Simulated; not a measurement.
# MoS2: the cost of one run

Method: DFT PBE+D3(BJ), scalar-relativistic, plane waves, PAW.

6 further runs of the same task are left out: 2 that didn't finish, 4 set aside as unsound or not needed.

### Step 1. The system as given

The structure is trigonal, space group P-3m1 (No. 164). Conventional cell: a = 3.135 Å, b = 3.135 Å, c = 32.000 Å, α = 90.00°, β = 90.00°, γ = 120.00°. Around Mo (site symmetry -3m) lie 6 S at 2.42 Å. Around S (site symmetry 3m) lie 3 Mo at 2.42 Å.

Coordinates:

```cif
data_structure
_symmetry_space_group_name_H-M 'P-3m1'
_symmetry_Int_Tables_number 164
_cell_length_a 3.1348
_cell_length_b 3.1348
_cell_length_c 32.0000
_cell_angle_alpha 90.000
_cell_angle_beta 90.000
_cell_angle_gamma 120.000
_cell_volume 272.34
loop_
_atom_site_label
_atom_site_type_symbol
_atom_site_symmetry_multiplicity
_atom_site_Wyckoff_symbol
_atom_site_fract_x
_atom_site_fract_y
_atom_site_fract_z
_atom_site_occupancy
Mo1 Mo 1 b 0.00000 0.00000 0.50000 1
S1 S 2 d 0.33333 0.66667 0.55030 1
```

This sheet was relaxed beforehand with the same method; its gap on the mesh is none (metal).

### Step 4. Setting up the map

Atoms count from 1 in the order of the input.

The upper layer of a bilayer is slid over the lower one; relaxed at each slide: nothing; the origin of the map has S6 above S2; the distance between the facing planes is held at 3.64 Å.

The axes are (1) slide of the upper layer along the first cell vector, from S6 above S2: 6 values from 0.000 to 0.833, periodic; (2) slide of the upper layer along the second cell vector, from S6 above S2: 6 values from 0.000 to 0.833, periodic.

Nothing else is relaxed. Points are written as (first, second).

The two vectors of the plane (Å): (3.135, 0.000, 0.000); (-1.567, 2.715, 0.000).

(The set-up runs are not shown.)

### Step 5. Point (0/6, 0/6) of the map's two axes

Input file input.yaml:

```yaml
crystal:
  lattice:
    - [3.1348192568, 0.0, 0.0]
    - [-1.5674096284, 2.7148331127, 0.0]
    - [0.0, 0.0, 23.9379460869]
  atoms:
    - { symbol: Mo, position: [0.0, 0.0, 0.2552218348] }
    - { symbol: S, position: [0.3333333333, 0.6666666667, 0.3224576167] }
    - { symbol: S, position: [0.6666666667, 0.3333333333, 0.1879860529] }
    - { symbol: Mo, position: [-0.3333333333, 0.3333333333, 0.541753228] }
    - { symbol: S, position: [0.0, 1.0, 0.6089890099] }
    - { symbol: S, position: [0.3333333333, 0.6666666667, 0.4745174462] }
basis:
  ecutwfc: 420
kpoints:
  mp_grid: { grid: [12, 12, 1] }
hamiltonian:
  xc: pbe
  pseudopotentials: { kind: paw, paw: { folder: soft_1 } }
  dispersion: d3bj
scf:
  occupations: { method: gaussian, width: 0.1 }
output:
  forces: true
  eigenvalues: true
efield:
  axis: 3
  dipole_correction: true
  ramp_width: 0.04
```

Command:

```bash
$ dft run input.yaml --threads 1 --pin off --max-ram 3072MiB --backend cpu --events-out ev --progress --plain --runs-dir out
```

**Question.** How long does this run take on 1 thread of Intel Xeon Platinum 8488C (Sapphire Rapids), shared host, and how much memory does it need?

About 7.6 s, with a peak of 0.47 GiB.
